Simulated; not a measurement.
# LaTaO4: from a guess to a relaxed structure

The task: take a trial cell of LaTaO4 to zero force and stress.

Computed with an electronic-structure code (DFT PBE, scalar-relativistic, plane waves, PAW, unless a step's input says otherwise).

**1. The structure to begin with**

It takes space group F-43m (No. 216, cubic). The conventional cell has a = 7.179 Å, b = 7.179 Å, c = 7.179 Å, α = 90.00°, β = 90.00°, γ = 90.00°. La (site symmetry -43m) is surrounded by 12 O at 2.98 Å and 4 Ta at 3.11 Å. Ta (site symmetry -43m) has 12 O at 2.98 Å and 4 La at 3.11 Å as nearest neighbours. O (site symmetry 3m) has 6 O at 2.54 Å and 3 La at 2.98 Å and 3 Ta at 2.98 Å as nearest neighbours.

Coordinates:

```cif
data_structure
_symmetry_space_group_name_H-M 'P 1'
_symmetry_Int_Tables_number 1
_cell_length_a 5.0763
_cell_length_b 5.0763
_cell_length_c 5.0763
_cell_angle_alpha 60.000
_cell_angle_beta 60.000
_cell_angle_gamma 60.000
_cell_volume 92.50
loop_
_atom_site_label
_atom_site_type_symbol
_atom_site_fract_x
_atom_site_fract_y
_atom_site_fract_z
_atom_site_occupancy
La1 La 0.25000 0.25000 0.25000 1
Ta1 Ta 0.00000 0.00000 0.00000 1
O1 O 0.62499 0.62499 0.12503 1
O2 O 0.62499 0.62499 0.62499 1
O3 O 0.62499 0.12503 0.62499 1
O4 O 0.12503 0.62499 0.62499 1
```

A structure generator made this guess: species swapped into a database cell of LaYAl4 (F-43m, No. 216), with Ta on the Y sites and O on the Al sites. The dimensions are guesses.

**2. The guess as it stands, on a coarse mesh**

input.yaml reads:

```yaml
crystal:
  lattice:
    - [0.0, 3.5895111, 3.5895111]
    - [3.5895111, 0.0, 3.5895111]
    - [3.5895111, 3.5895111, 0.0]
  atoms:
    - { symbol: La, position: [0.25, 0.25, 0.25] }
    - { symbol: Ta, position: [0.0, 0.0, 0.0] }
    - { symbol: O, position: [0.624989, 0.624989, 0.12503301] }
    - { symbol: O, position: [0.624989, 0.624989, 0.624989] }
    - { symbol: O, position: [0.624989, 0.12503301, 0.624989] }
    - { symbol: O, position: [0.12503301, 0.624989, 0.624989] }
basis:
  ecutwfc: 420
kpoints:
  mp_grid: { grid: [4, 4, 4] }
hamiltonian:
  xc: pbe
scf:
  occupations: { method: gaussian, width: 0.1 }
  lower_state_search: "off"
output:
  forces: true
  stress: true
  eigenvalues: true
```

Launch:

```sh
dft run input.yaml --threads 1 --pin off --max-ram 2560MiB --backend cpu --events-out ev --progress --plain --runs-dir out
```

Further runs follow: spin check on a coarse mesh; a loose first relaxation; relaxation on the finer mesh.

What does the calculation give? Wanted: conventional cell; volume; energy over the elements; gap on the mesh; total moment.

**Answer**, as computed:

| quantity | value |
| --- | --- |
| symmetry at the end (tolerance 0.05 Å) | space group F-43m (No. 216) |
| conventional cell | a = 6.629 Å, b = 6.629 Å, c = 6.629 Å, α = 90.00°, β = 90.00°, γ = 90.00° |
| volume | 12.14 Å³/atom |
| energy over the elements (uncorrected; H, N, O, F and Cl as molecules) | +0.19 eV/atom |
| gap on the mesh | none (metal) |
| total moment | 4.34 μB/cell |

**Reading.** The space group F-43m (No. 216) is kept, and the volume per atom shrinks by 21.3 % from the first guess. The formation energy is positive, so the separate elements lie lower. No finished test with a distortion of lower symmetry is shown, so the end may be a saddle point. Spin-orbit coupling is left out for La, Ta. Other magnetic orders were not searched.

Wall-clock times with 6 atoms in the input, where recorded: PBE single point (2 runs), 2.3 to 9.8 s each; PBE cell relaxation (2 runs), 42 to 88 s each. They ran on one thread of AMD EPYC 7R13 (Zen 3). Each time covers all that its run computed. The hosts were shared, and the program was a development build.
